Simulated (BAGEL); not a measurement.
# GeH3Br (SMILES [GeH3][Br]) at HF/aug-cc-pVDZ (density fitting with cc-pvqz-jkfit)

Aim: the vertical ionisation energy of GeH3Br at HF/aug-cc-pVDZ (density fitting with cc-pvqz-jkfit), from 2 runs. 

Program for the calculation: BAGEL 1.2.2.

16 further runs of the same task are left out: 6 that didn't finish, 10 set aside as unsound or not needed. Runs told in other sessions of the task aren't counted.

## 1. The structure to begin with

The species is GeH3Br (5 atoms), meant as a singlet with charge 0. SMILES: `[GeH3][Br]`. The coordinates come from a PBE0-D4/def2-TZVP relaxation.

Bond lengths: Ge1–Br2 2.309 Å, Ge1–H3 1.532 Å, Ge1–H4 1.532 Å, Ge1–H5 1.532 Å. Angles: Br2–Ge1–H3 107.2°, Br2–Ge1–H4 107.2°, Br2–Ge1–H5 107.2°, H3–Ge1–H4 111.7°, H3–Ge1–H5 111.7°, H4–Ge1–H5 111.7°.

## 2. A single-point energy at HF/aug-cc-pVDZ (density fitting with cc-pvqz-jkfit)

The input, input.json:

```json
{ "bagel" : [

{
  "title" : "molecule",
  "basis" : "aug-cc-pvdz.json",
  "df_basis" : "cc-pvqz-jkfit",
  "angstrom" : true,
  "geometry" : [
    { "atom" : "Ge", "xyz" : [       0.139040,       0.013690,      -0.129150 ] },
    { "atom" : "Br", "xyz" : [      -1.548450,      -0.152490,       1.438270 ] },
    { "atom" : "H", "xyz" : [       0.128210,       1.452190,      -0.655100 ] },
    { "atom" : "H", "xyz" : [      -0.172230,      -0.995930,      -1.238090 ] },
    { "atom" : "H", "xyz" : [       1.453450,      -0.317450,       0.584070 ] }
  ]
},

{ "title" : "hf" },

{ "title" : "print", "file" : "orbitals.molden", "orbitals" : true }

]}
```

The basis set aug-cc-pVDZ is read from a file made from the Basis Set Exchange's data (not shown).

Launch:

```
$ BAGEL_NUM_THREADS=1 BAGEL input.json > input.out
```

Standard output:

```text
* using 1 threads per process

  ===============================================================
  ===============================================================

  *** Geometry ***

  { "atom" : "Ge", "xyz" : [      0.262748,      0.025870,     -0.244058 ] },
  { "atom" : "Br", "xyz" : [     -2.926146,     -0.288164,      2.717936 ] },
  { "atom" : "H", "xyz" : [      0.242282,      2.744241,     -1.237960 ] },
  { "atom" : "H", "xyz" : [     -0.325468,     -1.882035,     -2.339651 ] },
  { "atom" : "H", "xyz" : [      2.746622,     -0.599894,      1.103732 ] },

  Number of auxiliary basis functions:      589

  Since a DF basis is specified, we compute 2- and 3-index integrals:
    o Being stored without compression. Storage requirement is 0.046 GB

  Number of basis functions:       99
  Number of electrons      :       70

    * METHOD: MOLECULE                             0.41

  *** RHF ***

  === Nuclear Repulsion ===
   308.2397916128

      * DIIS with orbital gradients will be used.

  === RHF iteration (aug-cc-pvdz.json) ===
      0      -4649.45552732          0.00797518           0.20
      1      -4649.49905920          0.00307785           0.19
      2      -4649.50524213          0.00082512           0.19
      3      -4649.50578239          0.00008777           0.19
      4      -4649.50578775          0.00002535           0.19
      5      -4649.50578832          0.00000655           0.19
      6      -4649.50578837          0.00000170           0.19
      7      -4649.50578837          0.00000046           0.19
      8      -4649.50578837          0.00000011           0.19
      9      -4649.50578837          0.00000002           0.19
     10      -4649.50578837          0.00000000           0.19
    * SCF iteration converged.

    * Permanent dipole moment:
           (   -0.629886,    -0.062019,     0.585082) a.u.

    * METHOD: HF                                   2.44

    * METHOD: PRINT                                0.02

  ===============================================================
```

Run time: 3.3 s. Hardware: 1 thread of Arm Neoverse V2, shared host; peak memory 0.17 GiB.

## 3. The doublet cation, same level

The input, hf.json:

```json
{ "bagel": [

{
  "title": "molecule",
  "basis": "aug-cc-pvdz.json",
  "df_basis": "cc-pvqz-jkfit",
  "angstrom": true,
  "geometry": [
    { "atom": "Ge", "xyz": [    0.139040,    0.013690,   -0.129150 ] },
    { "atom": "Br", "xyz": [   -1.548450,   -0.152490,    1.438270 ] },
    { "atom": "H", "xyz": [    0.128210,    1.452190,   -0.655100 ] },
    { "atom": "H", "xyz": [   -0.172230,   -0.995930,   -1.238090 ] },
    { "atom": "H", "xyz": [    1.453450,   -0.317450,    0.584070 ] }
  ]
},
{
  "title": "uhf",
  "charge": 1,
  "nopen": 1
},
{
  "title": "print",
  "file": "orbitals.molden",
  "orbitals": true
}

]}
```

The basis set aug-cc-pVDZ is read from a file made from the Basis Set Exchange's data (not shown).

Launch:

```
$ BAGEL_NUM_THREADS=1 BAGEL hf.json > hf.out
```

Standard output:

```text
* using 1 threads per process

  ===============================================================
  ===============================================================

  *** Geometry ***

  { "atom" : "Ge", "xyz" : [      0.262748,      0.025870,     -0.244058 ] },
  { "atom" : "Br", "xyz" : [     -2.926146,     -0.288164,      2.717936 ] },
  { "atom" : "H", "xyz" : [      0.242282,      2.744241,     -1.237960 ] },
  { "atom" : "H", "xyz" : [     -0.325468,     -1.882035,     -2.339651 ] },
  { "atom" : "H", "xyz" : [      2.746622,     -0.599894,      1.103732 ] },

  Number of auxiliary basis functions:      589

  Since a DF basis is specified, we compute 2- and 3-index integrals:
    o Being stored without compression. Storage requirement is 0.046 GB

  Number of basis functions:       99
  Number of electrons      :       70

    * METHOD: MOLECULE                             0.42

  *** Open-shell HF ***

  === Nuclear Repulsion ===
   308.2397916128

      * DIIS with orbital gradients will be used.

  === UHF iteration (aug-cc-pvdz.json) ===
      0      -4649.00061946          0.02311656           0.39
      1      -4649.09037198          0.01094457           0.39
      2      -4649.11785727          0.00497157           0.39
      3      -4649.12904486          0.00290461           0.39
      4      -4649.13939565          0.00147206           0.38
      5      -4649.14255157          0.00041979           0.38
      6      -4649.14291932          0.00010717           0.38
      7      -4649.14303899          0.00003630           0.38
      8      -4649.14309345          0.00001951           0.38
      9      -4649.14310901          0.00001320           0.38
     10      -4649.14311671          0.00000907           0.39
     11      -4649.14311885          0.00000359           0.38
     12      -4649.14311896          0.00000286           0.38
     13      -4649.14311902          0.00000219           0.39
     14      -4649.14311904          0.00000055           0.37
     15      -4649.14311905          0.00000017           0.37
     16      -4649.14311905          0.00000007           0.38
     17      -4649.14311905          0.00000004           0.38
     18      -4649.14311905          0.00000002           0.38
     19      -4649.14311905          0.00000001           0.37
    * SCF iteration converged.

    * S^2 (UHF) is 0.7585

    * Permanent dipole moment:
           (    0.013072,    -0.021874,    -0.035697) a.u.

    * METHOD: UHF                                  8.00

    * METHOD: PRINT                                0.02

  ===============================================================
```

It took 8.7 s on 1 thread of Arm Neoverse V2, shared host; peak memory 0.17 GiB.

## 4. Results

At HF/aug-cc-pVDZ (density fitting with cc-pvqz-jkfit):

```
                                          quantity           value
                      singlet GeH3Br: total energy  -4649.50579 Eh
                     singlet GeH3Br: dipole moment          2.19 D
                       singlet GeH3Br: HOMO energy       -11.19 eV
                       singlet GeH3Br: LUMO energy         0.92 eV
                     singlet GeH3Br: HOMO–LUMO gap        12.11 eV
                      doublet cation: total energy  -4649.14312 Eh
                              doublet cation: ⟨S²⟩           0.758
vertical ionisation energy (to the doublet cation)        9.869 eV
```

**Reading.** The vertical ionisation energy comes to 9.87 eV (228 kcal/mol). −ε(HOMO) before ionisation, 11.19 eV, is 1.32 eV above this ionisation energy.
